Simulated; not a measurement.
# YN (Fm-3m): how far a G0W0 gap depends on its settings, part 2 of 2

Plane waves. The steps go on from the part before.

## Step 8: A plasmon pole in place of the full frequency dependence

input.yaml

```yaml
crystal:
  lattice:
    - [0.0, 2.4480481429, 2.4480481429]
    - [2.4480481429, 0.0, 2.4480481429]
    - [2.4480481429, 2.4480481429, 0.0]
  atoms:
    - { symbol: "Y", position: [0.0, 0.0, 0.0] }
    - { symbol: "N", position: [0.5, 0.5, 0.5] }
kpoints:
  mp_grid: { grid: [4, 4, 4] }
hamiltonian:
  xc: pbe
scf:
  occupations: { method: fixed }
gw:
  n_empty_bands: 110
  ecut_chi: 140
  qp_bands: [v2, c2]
  qp_kpoints: band_edges
  screening: { model: godby_needs }
```

Command:

```bash
dft run input.yaml --threads 2 --pin off --max-ram 3686MiB --backend cpu --events-out ev --progress --plain --runs-dir out
```

The log of the run, shortened:

```text
Warning: RAYON_NUM_THREADS=2 ignored (pool sized by the plan → 2); use --threads N
[...]
Pseudopotentials: kind: paw
Pseudopotential: Y, paw, valence charge 11, recommended cutoff 420 eV (normal), Y.paw
Pseudopotential: N, paw, valence charge 5, recommended cutoff 420 eV (normal), N.paw
Functional definition: PBE
[...]
Crystal: 2 atoms, lattice volume = 29.342 Å³
Basis set: ecut = 420 eV, 537 PW (Γ)
[...]
     6     9     12.1070    -7.4289    -4.3876   -11.9017  0.8136    12.1923    12.1922  root
     6    10     18.7321   -10.9903    -5.6139   -17.4305  0.8059    19.5623    19.5584  root
     7     7     10.4073   -19.5366     3.1538   -15.9689  0.7767     9.9922     9.9935  root
     7     8     10.4073   -19.5366     3.1538   -15.9689  0.7767     9.9922     9.9935  root
     7     9     15.9200    -9.3452    -5.0503   -14.8423  0.7943    16.3682    16.3668  root
     7    10     15.9200    -9.3452    -5.0503   -14.8423  0.7943    16.3682    16.3668  root
```

Run time: 4.5 s. Hardware: 2 threads of Arm Neoverse V2, shared host; peak memory 0.31 GiB.

With 110 empty bands and 140 eV for the screening, the 4×4×4 mesh shows 0.13 eV for PBE and 0.39 eV for the quasiparticles (+0.26 eV). The renormalisation factors Z of the two edge bands lie between 0.73 and 0.81.

## Step 9: A finer mesh, 6×6×6

input.yaml: that of step 8 with these lines changed.

```diff
@@ -9,3 +9,3 @@
 kpoints:
-  mp_grid: { grid: [4, 4, 4] }
+  mp_grid: { grid: [6, 6, 6] }
 hamiltonian:
@@ -15,6 +15,6 @@
 gw:
-  n_empty_bands: 110
-  ecut_chi: 140
+  n_empty_bands: 47
+  ecut_chi: 80
   qp_bands: [v2, c2]
   qp_kpoints: band_edges
-  screening: { model: godby_needs }
+  screening: { model: contour_deformation }
```

Command:

```bash
dft run input.yaml --threads 2 --pin off --max-ram 3686MiB --backend cpu --events-out ev --progress --plain --runs-dir out
```

The log of the run, shortened:

```text
Warning: RAYON_NUM_THREADS=2 ignored (pool sized by the plan → 2); use --threads N
[...]
[... 4 set-up lines as earlier in the session ...]
[...]
Crystal: 2 atoms, lattice volume = 29.342 Å³
Basis set: ecut = 420 eV, 537 PW (Γ)
[...]
    12     9     12.1085    -7.7225    -3.8924   -11.9096  0.7551    12.4095    12.4031  root
    12    10     18.7393   -11.0256    -5.4038   -17.4245  0.7328    19.8322    19.7343  root ?
    14     7     10.2303   -19.6785     3.5127   -16.0530  0.6885    10.1167    10.1174  root
    14     8     10.2570   -19.9104     3.5825   -16.2668  0.6850    10.1956    10.1959  root
    14     9     16.0958    -8.9681    -5.0493   -14.5908  0.7211    16.7364    16.6692  root
    14    10     16.2958    -9.2896    -5.0799   -15.0152  0.7169    16.9824    16.9416  root
```

It took 7.7 s on 2 threads of Arm Neoverse V2, shared host; peak memory 0.28 GiB.

With 47 empty bands and 80 eV for the screening, the 6×6×6 mesh shows 0.18 eV for PBE and 0.37 eV for the quasiparticles (+0.19 eV). The renormalisation factors Z of the two edge bands lie between 0.68 and 0.76.

## Step 10: Norm-conserving pseudopotentials

input.yaml: that of step 9 with these lines changed.

```diff
@@ -9,5 +9,6 @@
 kpoints:
-  mp_grid: { grid: [6, 6, 6] }
+  mp_grid: { grid: [4, 4, 4] }
 hamiltonian:
   xc: pbe
+  pseudopotentials: { kind: nc }
 scf:
@@ -15,4 +16,4 @@
 gw:
-  n_empty_bands: 47
-  ecut_chi: 80
+  n_empty_bands: 110
+  ecut_chi: 140
   qp_bands: [v2, c2]
```

Command:

```bash
dft run input.yaml --threads 2 --pin off --max-ram 3686MiB --backend cpu --events-out ev --progress --plain --runs-dir out
```

The log of the run, shortened:

```text
Warning: RAYON_NUM_THREADS=2 ignored (pool sized by the plan → 2); use --threads N
[...]
Pseudopotentials: kind: nc
Pseudopotential: Y, nc, valence charge 11, recommended cutoff 979.609905 eV (normal), Y.nc.paw
Pseudopotential: N, nc, valence charge 5, recommended cutoff 1240 eV (normal), N.nc.paw
[... 1 set-up line as earlier in the session ...]
[...]
Crystal: 2 atoms, lattice volume = 29.342 Å³
Basis set: ecut = 1240 eV, 2891 PW (Γ)
[...]
     6     9     12.3160    -7.4158    -4.3616   -11.8927  0.7509    12.4318    12.4313  root
     6    10     18.9416   -10.9852    -5.7506   -17.4250  0.7311    19.6689    19.6308  root
     7     7     10.6189   -19.5359     3.2145   -15.9672  0.6955    10.2572    10.2648  root
     7     8     10.6189   -19.5359     3.2145   -15.9672  0.6955    10.2572    10.2648  root
     7     9     16.1312    -9.3388    -5.1350   -14.8368  0.7127    16.5026    16.4942  root
     7    10     16.1312    -9.3388    -5.1350   -14.8368  0.7127    16.5026    16.4942  root
```

Run time: 10 s. Hardware: 2 threads of Arm Neoverse V2, shared host; peak memory 0.34 GiB.

With 110 empty bands and 140 eV for the screening, the 4×4×4 mesh shows 0.13 eV for PBE and 0.44 eV for the quasiparticles (+0.31 eV). The renormalisation factors Z of the two edge bands lie between 0.67 and 0.75.

## Step 11: All runs side by side

The summary covers parts 1 to 2.

```
 start  potentials  frequencies  empty bands  cutoff (eV)   mesh  Kohn-Sham gap (eV)  G0W0 gap (eV)
   PBE         PAW         full           47           80  4×4×4                0.13           0.26
   PBE         PAW         full          110          140  4×4×4                0.13           0.44
   PBE         PAW         full          202          210  4×4×4                0.13           0.54
 HSE06         PAW         full          110          140  4×4×4                1.08           0.96
   LDA         PAW         full          110          140  4×4×4                0.03           0.50
r2SCAN         PAW         full          110          140  4×4×4                0.53           0.60
   PBE         PAW         pole          110          140  4×4×4                0.13           0.39
   PBE         PAW         full           47           80  6×6×6                0.18           0.37
   PBE          NC         full          110          140  4×4×4                0.13           0.44
```

Gaps are those on each run's own mesh.

With bands and cutoff raised together, from 47 bands at 80 eV to 202 at 210 eV, the gap moves by +0.28 eV, and on the last rung by +0.10 eV; extrapolated in 1/N from the last two rungs, the limit on this k mesh would lie near 0.7 eV. The starting point matters: against PBE, HSE06 gives +0.51 eV, LDA gives +0.06 eV, r2SCAN gives +0.16 eV. The plasmon pole changes the gap by -0.050 eV. Norm-conserving potentials change it by -0.000 eV. On the finer mesh the quasiparticle shift is +0.19 eV, against +0.13 eV on the coarse one.
